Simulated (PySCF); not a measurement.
# C3H9BO: core binding energies at several levels of theory

How much do the core binding energies of C3H9BO (`BOC(C)C`) depend on the level of theory, and what does each level cost?

Computed with PySCF 2.14.0, with density-fitted response routines of our own, on a single molecule in the gas phase. Atoms are numbered from 0 throughout.

### 1 Starting geometry

14 atoms, charge 0, multiplicity 1; geometry from: GFN2-xTB. The atoms were then displaced at random by about 0.01 Å, so the start is not that level's minimum.

Bonds of the start (Å): B0–O1 1.34, O1–C2 1.43, C2–C3 1.52, C2–C4 1.52, B0–H5 1.20, B0–H6 1.15, C2–H7 1.12, C3–H8 1.08, C3–H9 1.11, C3–H10 1.11, C4–H11 1.09, C4–H12 1.08, C4–H13 1.10.

### 2 Optimising the geometry at PBE0-D3(BJ)/def2-SVP

Job settings and geometry (Å):

```
{"job": {"xc": "PBE0", "basis": "def2-SVP", "d3": "d3bj", "grid": 1, "shake": 0.01, "kind": "geom"}, "charge": 0, "multiplicity": 1}
B      2.152540    -0.618330    -0.408730
O      0.888000    -0.737930     0.015020
C     -0.137140     0.252390    -0.073560
C     -0.549210     0.593700     1.347140
C     -1.266360    -0.297960    -0.924840
H      2.515190     0.408820    -0.922560
H      2.840720    -1.524100    -0.261890
H      0.307100     1.164710    -0.546750
H      0.240380     1.008170     1.947470
H     -1.391240     1.316950     1.328450
H     -0.944020    -0.313470     1.853590
H     -1.647850    -1.201030    -0.459700
H     -0.936820    -0.512610    -1.925430
H     -2.078460     0.445610    -0.975980
```

Started as:

```sh
$ OMP_NUM_THREADS=1 python probes_run.py task.json out
```

One launch serves the whole session: the jobs run in the order shown.

What it wrote:

```text
step   0  E = -219.41722398  max force = 0.031455
step   1  E = -219.42066097  max force = 0.005544
step   2  E = -219.42101258  max force = 0.003255
step   3  E = -219.42111503  max force = 0.002100
step   4  E = -219.42117695  max force = 0.001033
step   5  E = -219.42125110  max force = 0.000971
step   6  E = -219.42127495  max force = 0.000882
step   7  E = -219.42129201  max force = 0.000482
step   8  E = -219.42129604  max force = 0.000258
optimisation converged
```

Run time: 41 s. Hardware: 1 thread of Arm Neoverse V1, shared host; peak memory 0.49 GiB.

The steps of the relaxation:

```csv
step,energy from step 0 (eV),largest force component (eV/Å)
0,0.0000,1.6175
1,-0.0935,0.2851
2,-0.1031,0.1674
3,-0.1059,0.1080
4,-0.1076,0.0531
5,-0.1096,0.0499
6,-0.1102,0.0454
7,-0.1107,0.0248
8,-0.1108,0.0133
```

Close pairs (by a distance rule), those that changed most:

```csv
bond,before (Å),after (Å),change (Å)
B0–H6,1.147,1.209,+0.062
C3–H8,1.075,1.100,+0.025
C4–H12,1.075,1.100,+0.025
C4–H11,1.085,1.101,+0.016
C2–H7,1.120,1.106,-0.014
B0–H5,1.204,1.216,+0.012
C3–H10,1.111,1.101,-0.011
C3–H9,1.110,1.100,-0.010
```

The final coordinates are the input of the step that follows.

```csv
at the end point,value
"rotational constants (GHz, main isotopes)","7.639, 3.915, 2.938"
dipole moment (D),1.94
```

### 3 Core holes by ΔSCF: SCAN, X2C

Job settings and geometry (Å):

```
{"job": {"kind": "xps"}, "charge": 0, "multiplicity": 1}
B      2.152065    -0.621410    -0.177283
O      0.871159    -0.753158     0.185902
C     -0.128260     0.219102    -0.109876
C     -0.649080     0.782141     1.197420
C     -1.207617    -0.444581    -0.941666
H      2.517784     0.360284    -0.795310
H      2.907311    -1.512584     0.135637
H      0.342949     1.029167    -0.696906
H      0.161830     1.259203     1.767212
H     -1.430464     1.533681     1.011529
H     -1.077165    -0.021812     1.815597
H     -1.662718    -1.277281    -0.383733
H     -0.788179    -0.845743    -1.875879
H     -1.997503     0.276792    -1.197863
```

Level: delta-SCF UKS SCAN, pcX-2 on the ionised atom, pcseg-1 elsewhere, spin-free X2C.

What it wrote:

```text
ground state, core basis on atom 0 (B), 146 functions
  cycle   1  E = -219.71280681  |g| = 6.29e-01
  cycle   2  E = -219.50594843  |g| = 1.18e+00
  cycle   3  E = -219.79076983  |g| = 2.21e-01
  cycle   4  E = -219.80166544  |g| = 3.23e-02
  cycle   5  E = -219.80191848  |g| = 1.33e-02
  cycle   6  E = -219.80196297  |g| = 3.90e-03
  cycle   7  E = -219.80196614  |g| = 1.50e-03
  cycle   8  E = -219.80196615  |g| = 4.06e-04
  E(ground) = -219.81347924 Eh
hole in B 1s of atom 0
  cycle   1  E = -212.18570940  |g| = 1.15e+00
  cycle   2  E = -210.45486436  |g| = 1.83e+00
  cycle   3  E = -212.40804372  |g| = 5.49e-01
  cycle   4  E = -212.56056434  |g| = 2.06e-01
  cycle   5  E = -212.57674086  |g| = 1.26e-01
  cycle   6  E = -212.58084479  |g| = 7.55e-02
  cycle   7  E = -212.58330439  |g| = 1.48e-02
  cycle   8  E = -212.58347659  |g| = 7.76e-03
  cycle   9  E = -212.58354935  |g| = 5.12e-03
  cycle  10  E = -212.58361403  |g| = 3.23e-03
  cycle  11  E = -212.58363684  |g| = 1.01e-03
  cycle  12  E = -212.58363956  |g| = 4.14e-04
  E(ion) = -212.59461676 Eh   <S^2> = 0.8299   hole on atom = 1.000   binding energy = 196.435 eV
ground state, core basis on atom 1 (O), 146 functions
  cycle   1  E = -219.83678536  |g| = 1.08e-01
  cycle   2  E = -219.83443777  |g| = 1.29e-01
  cycle   3  E = -219.83689038  |g| = 5.44e-02
  cycle   4  E = -219.83741190  |g| = 2.92e-03
  cycle   5  E = -219.83741217  |g| = 9.45e-04
  cycle   6  E = -219.83741317  |g| = 1.35e-04
  E(ground) = -219.84523465 Eh
hole in O 1s of atom 1
  cycle   1  E = -199.21344166  |g| = 2.23e+00
  cycle   2  E = -198.67356247  |g| = 2.26e+00
  cycle   3  E = -199.98010427  |g| = 4.32e-01
  cycle   4  E = -200.02888058  |g| = 1.53e-01
  cycle   5  E = -200.03912352  |g| = 4.68e-02
  cycle   6  E = -200.04004356  |g| = 8.90e-03
  cycle   7  E = -200.04007679  |g| = 2.96e-03
  cycle   8  E = -200.04008200  |g| = 1.29e-03
  cycle   9  E = -200.04008235  |g| = 4.23e-04
  E(ion) = -200.04881451 Eh   <S^2> = 0.7628   hole on atom = 1.000   binding energy = 538.688 eV
ground state, core basis on atom 2 (C), 146 functions
  cycle   1  E = -219.80957189  |g| = 1.01e-01
  cycle   2  E = -219.80534627  |g| = 1.71e-01
  cycle   3  E = -219.81075748  |g| = 2.03e-02
  cycle   4  E = -219.81083512  |g| = 4.61e-03
  cycle   5  E = -219.81084114  |g| = 1.04e-03
  cycle   6  E = -219.81084052  |g| = 1.61e-04
  E(ground) = -219.82059205 Eh
hole in C 1s of atom 2
  cycle   1  E = -208.50174075  |g| = 1.51e+00
  cycle   2  E = -206.71482930  |g| = 2.43e+00
  cycle   3  E = -208.94928971  |g| = 5.07e-01
  cycle   4  E = -209.00680679  |g| = 3.96e-01
  cycle   5  E = -209.06188528  |g| = 1.11e-01
  cycle   6  E = -209.06644108  |g| = 2.19e-02
  cycle   7  E = -209.06669613  |g| = 7.14e-03
  cycle   8  E = -209.06673298  |g| = 3.64e-03
  cycle   9  E = -209.06674514  |g| = 1.79e-03
  cycle  10  E = -209.06674869  |g| = 4.48e-04
  E(ion) = -209.07594528 Eh   <S^2> = 0.7755   hole on atom = 1.000   binding energy = 292.377 eV
ground state, core basis on atom 3 (C), 146 functions
  cycle   1  E = -219.80683511  |g| = 5.81e-02
  cycle   2  E = -219.80678641  |g| = 2.39e-02
  cycle   3  E = -219.80678443  |g| = 2.46e-02
  cycle   4  E = -219.80690638  |g| = 6.39e-03
  cycle   5  E = -219.80691376  |g| = 3.80e-04
  E(ground) = -219.81718571 Eh
hole in C 1s of atom 3
  cycle   1  E = -208.56347805  |g| = 1.50e+00
  cycle   2  E = -208.02049159  |g| = 1.73e+00
  cycle   3  E = -209.08121826  |g| = 3.15e-01
  cycle   4  E = -209.11118542  |g| = 1.51e-01
  cycle   5  E = -209.11864200  |g| = 5.87e-02
  cycle   6  E = -209.11978912  |g| = 1.53e-02
  cycle   7  E = -209.11988499  |g| = 6.26e-03
  cycle   8  E = -209.11990645  |g| = 1.84e-03
  cycle   9  E = -209.11990845  |g| = 8.65e-04
  cycle  10  E = -209.11991022  |g| = 4.64e-04
  E(ion) = -209.12888734 Eh   <S^2> = 0.7677   hole on atom = 1.000   binding energy = 290.843 eV
```

Wall time 31 s (1 thread of Arm Neoverse V1, shared host); peak memory 0.52 GiB.

Binding energies by hole, beside the orbital energy of the ground state; the difference holds orbital relaxation and, for a density functional, its self-interaction error:

```csv
hole,stands for,environment,ΔSCF (eV),−ε (eV),⟨S²⟩
B1s on B0,B0,"boron bonded to O, 2 H",196.44,180.3,0.830
O1s on O1,O1,"oxygen bonded to C, B",538.69,517.2,0.763
C1s on C2,C2,sp3 CH bonded to O,292.38,275.4,0.776
C1s on C3,"C3, C4",methyl carbon,290.84,273.6,0.768
```

Each hole run stands for the others of its class of like atoms.

### 4 Core-electron binding energies: B3LYP, X2C

Same as in step 3 but for these lines:

```diff
@@ -1,2 +1,2 @@
-{"job": {"kind": "xps"}, "charge": 0, "multiplicity": 1}
+{"job": {"kind": "xps", "xc": "B3LYP"}, "charge": 0, "multiplicity": 1}
 B      2.152065    -0.621410    -0.177283
```

Level: delta-SCF UKS B3LYP, pcX-2 on the ionised atom, pcseg-1 elsewhere, spin-free X2C.

What it wrote:

```text
ground state, core basis on atom 0 (B), 146 functions
  cycle   1  E = -219.85051413  |g| = 6.11e-01
  cycle   2  E = -219.69866721  |g| = 1.07e+00
  cycle   3  E = -219.92510569  |g| = 1.37e-01
  cycle   4  E = -219.92900764  |g| = 3.33e-02
  cycle   5  E = -219.92926185  |g| = 6.82e-03
  cycle   6  E = -219.92927467  |g| = 1.49e-03
  cycle   7  E = -219.92927563  |g| = 3.30e-04
  E(ground) = -219.92944568 Eh
hole in B 1s of atom 0
  cycle   1  E = -212.29565475  |g| = 1.16e+00
  cycle   2  E = -210.83385802  |g| = 1.76e+00
  cycle   3  E = -212.54770247  |g| = 5.09e-01
  cycle   4  E = -212.68130704  |g| = 1.66e-01
  cycle   5  E = -212.69582734  |g| = 5.43e-02
  cycle   6  E = -212.69716062  |g| = 2.26e-02
  cycle   7  E = -212.69733855  |g| = 1.20e-02
  cycle   8  E = -212.69742541  |g| = 4.13e-03
  cycle   9  E = -212.69745841  |g| = 2.44e-03
  cycle  10  E = -212.69748650  |g| = 7.55e-04
  cycle  11  E = -212.69748977  |g| = 1.62e-04
  E(ion) = -212.69767683 Eh   <S^2> = 0.7801   hole on atom = 1.000   binding energy = 196.786 eV
ground state, core basis on atom 1 (O), 146 functions
  cycle   1  E = -219.96084413  |g| = 6.93e-02
  cycle   2  E = -219.96054875  |g| = 5.15e-02
  cycle   3  E = -219.96076185  |g| = 3.84e-02
  cycle   4  E = -219.96101008  |g| = 2.80e-03
  cycle   5  E = -219.96101275  |g| = 3.12e-04
  E(ground) = -219.96101552 Eh
hole in O 1s of atom 1
  cycle   1  E = -199.35035111  |g| = 2.24e+00
  cycle   2  E = -198.94529981  |g| = 2.21e+00
  cycle   3  E = -200.13985714  |g| = 3.32e-01
  cycle   4  E = -200.16915965  |g| = 9.99e-02
  cycle   5  E = -200.17333769  |g| = 2.81e-02
  cycle   6  E = -200.17366239  |g| = 3.85e-03
  cycle   7  E = -200.17366935  |g| = 1.01e-03
  cycle   8  E = -200.17366967  |g| = 4.39e-04
  E(ion) = -200.17368205 Eh   <S^2> = 0.7571   hole on atom = 1.000   binding energy = 538.441 eV
ground state, core basis on atom 2 (C), 146 functions
  cycle   1  E = -219.93458036  |g| = 6.80e-02
  cycle   2  E = -219.93347722  |g| = 9.55e-02
  cycle   3  E = -219.93507260  |g| = 1.51e-02
  cycle   4  E = -219.93510591  |g| = 6.81e-03
  cycle   5  E = -219.93511553  |g| = 3.54e-04
  E(ground) = -219.93520566 Eh
hole in C 1s of atom 2
  cycle   1  E = -208.62935656  |g| = 1.52e+00
  cycle   2  E = -207.40108759  |g| = 2.21e+00
  cycle   3  E = -209.13249494  |g| = 3.49e-01
  cycle   4  E = -209.17557338  |g| = 1.75e-01
  cycle   5  E = -209.18545437  |g| = 7.87e-02
  cycle   6  E = -209.18768995  |g| = 1.01e-02
  cycle   7  E = -209.18774540  |g| = 2.26e-03
  cycle   8  E = -209.18774975  |g| = 1.23e-03
  cycle   9  E = -209.18775044  |g| = 4.93e-04
  E(ion) = -209.18783681 Eh   <S^2> = 0.7617   hole on atom = 1.000   binding energy = 292.451 eV
ground state, core basis on atom 3 (C), 146 functions
  cycle   1  E = -219.93226823  |g| = 4.33e-02
  cycle   2  E = -219.93224303  |g| = 1.91e-02
  cycle   3  E = -219.93227379  |g| = 1.52e-02
  cycle   4  E = -219.93232375  |g| = 3.31e-03
  cycle   5  E = -219.93232466  |g| = 2.32e-04
  E(ground) = -219.93240205 Eh
hole in C 1s of atom 3
  cycle   1  E = -208.69135155  |g| = 1.51e+00
  cycle   2  E = -208.27609776  |g| = 1.66e+00
  cycle   3  E = -209.21452141  |g| = 2.54e-01
  cycle   4  E = -209.23647487  |g| = 9.99e-02
  cycle   5  E = -209.23991507  |g| = 3.22e-02
  cycle   6  E = -209.24029120  |g| = 6.73e-03
  cycle   7  E = -209.24031460  |g| = 2.09e-03
  cycle   8  E = -209.24031813  |g| = 7.94e-04
  cycle   9  E = -209.24031820  |g| = 2.71e-04
  E(ion) = -209.24035338 Eh   <S^2> = 0.7596   hole on atom = 1.000   binding energy = 290.945 eV
```

Run time: 29 s. Hardware: 1 thread of Arm Neoverse V1, shared host; peak memory 0.57 GiB.

The holes in one table. −ε is the ground-state orbital energy:

```csv
hole,stands for,environment,ΔSCF (eV),−ε (eV),⟨S²⟩
B1s on B0,B0,"boron bonded to O, 2 H",196.79,184.0,0.780
O1s on O1,O1,"oxygen bonded to C, B",538.44,521.4,0.757
C1s on C2,C2,sp3 CH bonded to O,292.45,278.7,0.762
C1s on C3,"C3, C4",methyl carbon,290.95,277.0,0.760
```

Each hole run stands for the others of its class of like atoms.

### 5 Core-electron binding energies: PBE0, X2C

Same as in step 4 but for these lines:

```diff
@@ -1,2 +1,2 @@
-{"job": {"kind": "xps", "xc": "B3LYP"}, "charge": 0, "multiplicity": 1}
+{"job": {"kind": "xps", "xc": "PBE0"}, "charge": 0, "multiplicity": 1}
 B      2.152065    -0.621410    -0.177283
```

Level: delta-SCF UKS PBE0, pcX-2 on the ionised atom, pcseg-1 elsewhere, spin-free X2C.

What it wrote:

```text
ground state, core basis on atom 0 (B), 146 functions
  cycle   1  E = -219.58110906  |g| = 5.47e-01
  cycle   2  E = -219.49257794  |g| = 8.77e-01
  cycle   3  E = -219.64187694  |g| = 1.06e-01
  cycle   4  E = -219.64414118  |g| = 2.70e-02
  cycle   5  E = -219.64430885  |g| = 4.82e-03
  cycle   6  E = -219.64431552  |g| = 9.09e-04
  cycle   7  E = -219.64431578  |g| = 8.02e-05
  E(ground) = -219.64448645 Eh
hole in B 1s of atom 0
  cycle   1  E = -212.03687321  |g| = 1.16e+00
  cycle   2  E = -210.80581817  |g| = 1.66e+00
  cycle   3  E = -212.30000958  |g| = 4.86e-01
  cycle   4  E = -212.42452123  |g| = 1.51e-01
  cycle   5  E = -212.43666296  |g| = 4.71e-02
  cycle   6  E = -212.43762995  |g| = 3.27e-02
  cycle   7  E = -212.43809203  |g| = 8.10e-03
  cycle   8  E = -212.43820949  |g| = 5.99e-03
  cycle   9  E = -212.43830442  |g| = 3.43e-03
  cycle  10  E = -212.43837521  |g| = 8.37e-04
  cycle  11  E = -212.43837742  |g| = 1.40e-04
  E(ion) = -212.43856717 Eh   <S^2> = 0.8045   hole on atom = 1.000   binding energy = 196.083 eV
ground state, core basis on atom 1 (O), 146 functions
  cycle   1  E = -219.67733667  |g| = 9.17e-02
  cycle   2  E = -219.67712901  |g| = 4.48e-02
  cycle   3  E = -219.67708969  |g| = 4.80e-02
  cycle   4  E = -219.67748446  |g| = 2.03e-03
  cycle   5  E = -219.67748420  |g| = 3.63e-04
  E(ground) = -219.67753220 Eh
hole in O 1s of atom 1
  cycle   1  E = -199.08115226  |g| = 2.24e+00
  cycle   2  E = -198.79760066  |g| = 2.10e+00
  cycle   3  E = -199.87780024  |g| = 3.10e-01
  cycle   4  E = -199.90423893  |g| = 8.56e-02
  cycle   5  E = -199.90727326  |g| = 2.36e-02
  cycle   6  E = -199.90750297  |g| = 3.43e-03
  cycle   7  E = -199.90750916  |g| = 1.09e-03
  cycle   8  E = -199.90750950  |g| = 4.77e-04
  E(ion) = -199.90754354 Eh   <S^2> = 0.7585   hole on atom = 1.000   binding energy = 537.969 eV
ground state, core basis on atom 2 (C), 146 functions
  cycle   1  E = -219.65121939  |g| = 8.32e-02
  cycle   2  E = -219.65012744  |g| = 9.83e-02
  cycle   3  E = -219.65178402  |g| = 2.18e-02
  cycle   4  E = -219.65186345  |g| = 6.03e-03
  cycle   5  E = -219.65187190  |g| = 3.33e-04
  E(ground) = -219.65199211 Eh
hole in C 1s of atom 2
  cycle   1  E = -208.36692246  |g| = 1.52e+00
  cycle   2  E = -207.42404902  |g| = 2.02e+00
  cycle   3  E = -208.87604177  |g| = 3.26e-01
  cycle   4  E = -208.91876038  |g| = 1.06e-01
  cycle   5  E = -208.92217434  |g| = 6.10e-02
  cycle   6  E = -208.92351703  |g| = 8.81e-03
  cycle   7  E = -208.92355966  |g| = 2.21e-03
  cycle   8  E = -208.92356672  |g| = 1.13e-03
  cycle   9  E = -208.92356765  |g| = 5.04e-04
  cycle  10  E = -208.92356828  |g| = 1.04e-04
  E(ion) = -208.92368507 Eh   <S^2> = 0.7659   hole on atom = 1.000   binding energy = 291.932 eV
ground state, core basis on atom 3 (C), 146 functions
  cycle   1  E = -219.64785811  |g| = 5.93e-02
  cycle   2  E = -219.64783704  |g| = 1.95e-02
  cycle   3  E = -219.64784765  |g| = 1.81e-02
  cycle   4  E = -219.64792194  |g| = 2.98e-03
  cycle   5  E = -219.64792320  |g| = 2.04e-04
  E(ground) = -219.64802459 Eh
hole in C 1s of atom 3
  cycle   1  E = -208.42935591  |g| = 1.51e+00
  cycle   2  E = -208.14163318  |g| = 1.54e+00
  cycle   3  E = -208.95395920  |g| = 2.41e-01
  cycle   4  E = -208.97462720  |g| = 8.39e-02
  cycle   5  E = -208.97707234  |g| = 2.75e-02
  cycle   6  E = -208.97735534  |g| = 5.71e-03
  cycle   7  E = -208.97737380  |g| = 2.10e-03
  cycle   8  E = -208.97737738  |g| = 8.27e-04
  cycle   9  E = -208.97737903  |g| = 2.56e-04
  E(ion) = -208.97744360 Eh   <S^2> = 0.7626   hole on atom = 1.000   binding energy = 290.361 eV
```

Run time: 28 s. Hardware: 1 thread of Arm Neoverse V1, shared host; peak memory 0.65 GiB.

The holes in one table. −ε is the ground-state orbital energy:

```csv
hole,stands for,environment,ΔSCF (eV),−ε (eV),⟨S²⟩
B1s on B0,B0,"boron bonded to O, 2 H",196.08,184.9,0.805
O1s on O1,O1,"oxygen bonded to C, B",537.97,523.6,0.758
C1s on C2,C2,sp3 CH bonded to O,291.93,280.1,0.766
C1s on C3,"C3, C4",methyl carbon,290.36,278.3,0.763
```

Each hole run stands for the others of its class of like atoms.

### 6 X-ray photoelectron lines: PBE, X2C

Same as in step 5 but for these lines:

```diff
@@ -1,2 +1,2 @@
-{"job": {"kind": "xps", "xc": "PBE0"}, "charge": 0, "multiplicity": 1}
+{"job": {"kind": "xps", "xc": "PBE"}, "charge": 0, "multiplicity": 1}
 B      2.152065    -0.621410    -0.177283
```

Level: delta-SCF UKS PBE, pcX-2 on the ionised atom, pcseg-1 elsewhere, spin-free X2C.

What it wrote:

```text
ground state, core basis on atom 0 (B), 146 functions
  cycle   1  E = -219.51160203  |g| = 6.71e-01
  cycle   2  E = -219.13739167  |g| = 1.48e+00
  cycle   3  E = -219.59843970  |g| = 2.67e-01
  cycle   4  E = -219.61456435  |g| = 5.04e-02
  cycle   5  E = -219.61509702  |g| = 1.84e-02
  cycle   6  E = -219.61518730  |g| = 4.97e-03
  cycle   7  E = -219.61519349  |g| = 1.60e-03
  cycle   8  E = -219.61519427  |g| = 3.16e-04
  E(ground) = -219.61542229 Eh
hole in B 1s of atom 0
  cycle   1  E = -212.02015030  |g| = 1.17e+00
  cycle   2  E = -210.00329286  |g| = 1.98e+00
  cycle   3  E = -212.23904316  |g| = 5.79e-01
  cycle   4  E = -212.39222291  |g| = 2.72e-01
  cycle   5  E = -212.41049418  |g| = 2.08e-01
  cycle   6  E = -212.42454373  |g| = 8.79e-02
  cycle   7  E = -212.42806568  |g| = 1.14e-02
  cycle   8  E = -212.42813713  |g| = 5.56e-03
  cycle   9  E = -212.42816072  |g| = 1.79e-03
  cycle  10  E = -212.42816802  |g| = 8.17e-04
  cycle  11  E = -212.42816916  |g| = 2.41e-04
  E(ion) = -212.42842362 Eh   <S^2> = 0.7947   hole on atom = 1.000   binding energy = 195.568 eV
ground state, core basis on atom 1 (O), 146 functions
  cycle   1  E = -219.64692544  |g| = 1.16e-01
  cycle   2  E = -219.64592214  |g| = 8.32e-02
  cycle   3  E = -219.64551291  |g| = 9.67e-02
  cycle   4  E = -219.64716647  |g| = 5.96e-03
  cycle   5  E = -219.64717783  |g| = 5.53e-04
  cycle   6  E = -219.64717674  |g| = 2.43e-04
  E(ground) = -219.64723920 Eh
hole in O 1s of atom 1
  cycle   1  E = -199.05645762  |g| = 2.26e+00
  cycle   2  E = -198.14718776  |g| = 2.54e+00
  cycle   3  E = -199.79968693  |g| = 4.85e-01
  cycle   4  E = -199.85697024  |g| = 2.39e-01
  cycle   5  E = -199.88237114  |g| = 6.52e-02
  cycle   6  E = -199.88402201  |g| = 9.11e-03
  cycle   7  E = -199.88405733  |g| = 2.44e-03
  cycle   8  E = -199.88405954  |g| = 8.46e-04
  cycle   9  E = -199.88406002  |g| = 1.41e-04
  E(ion) = -199.88410893 Eh   <S^2> = 0.7569   hole on atom = 1.000   binding energy = 537.782 eV
ground state, core basis on atom 2 (C), 146 functions
  cycle   1  E = -219.62106278  |g| = 9.78e-02
  cycle   2  E = -219.61767754  |g| = 1.51e-01
  cycle   3  E = -219.62153790  |g| = 4.11e-02
  cycle   4  E = -219.62180281  |g| = 1.62e-02
  cycle   5  E = -219.62186728  |g| = 9.16e-04
  cycle   6  E = -219.62186659  |g| = 2.12e-04
  E(ground) = -219.62201705 Eh
hole in C 1s of atom 2
  cycle   1  E = -208.35037760  |g| = 1.53e+00
  cycle   2  E = -205.85209383  |g| = 2.74e+00
  cycle   3  E = -208.70213396  |g| = 6.74e-01
  cycle   4  E = -208.78378963  |g| = 5.80e-01
  cycle   5  E = -208.90078267  |g| = 1.35e-01
  cycle   6  E = -208.90828931  |g| = 3.32e-02
  cycle   7  E = -208.90887219  |g| = 8.24e-03
  cycle   8  E = -208.90890173  |g| = 2.82e-03
  cycle   9  E = -208.90890584  |g| = 4.32e-04
  E(ion) = -208.90905500 Eh   <S^2> = 0.7627   hole on atom = 1.000   binding energy = 291.515 eV
ground state, core basis on atom 3 (C), 146 functions
  cycle   1  E = -219.61865019  |g| = 7.34e-02
  cycle   2  E = -219.61854543  |g| = 2.79e-02
  cycle   3  E = -219.61844067  |g| = 3.48e-02
  cycle   4  E = -219.61871287  |g| = 7.88e-03
  cycle   5  E = -219.61872447  |g| = 5.55e-04
  cycle   6  E = -219.61872399  |g| = 1.99e-04
  E(ground) = -219.61885875 Eh
hole in C 1s of atom 3
  cycle   1  E = -208.41082910  |g| = 1.52e+00
  cycle   2  E = -207.54092791  |g| = 1.97e+00
  cycle   3  E = -208.91200512  |g| = 3.40e-01
  cycle   4  E = -208.94429446  |g| = 2.05e-01
  cycle   5  E = -208.95894490  |g| = 6.83e-02
  cycle   6  E = -208.96057635  |g| = 2.02e-02
  cycle   7  E = -208.96076062  |g| = 3.76e-03
  cycle   8  E = -208.96076680  |g| = 1.25e-03
  cycle   9  E = -208.96076756  |g| = 3.75e-04
  E(ion) = -208.96085201 Eh   <S^2> = 0.7603   hole on atom = 1.000   binding energy = 290.019 eV
```

It took 18 s on 1 thread of Arm Neoverse V1, shared host; peak memory 0.57 GiB.

Binding energies by hole, beside the orbital energy of the ground state; the difference holds orbital relaxation and, for a density functional, its self-interaction error:

```csv
hole,stands for,environment,ΔSCF (eV),−ε (eV),⟨S²⟩
B1s on B0,B0,"boron bonded to O, 2 H",195.57,177.3,0.795
O1s on O1,O1,"oxygen bonded to C, B",537.78,511.3,0.757
C1s on C2,C2,sp3 CH bonded to O,291.51,270.8,0.763
C1s on C3,"C3, C4",methyl carbon,290.02,269.1,0.760
```

Each hole run stands for the others of its class of like atoms.

(Part 1 of 2 ends here.)
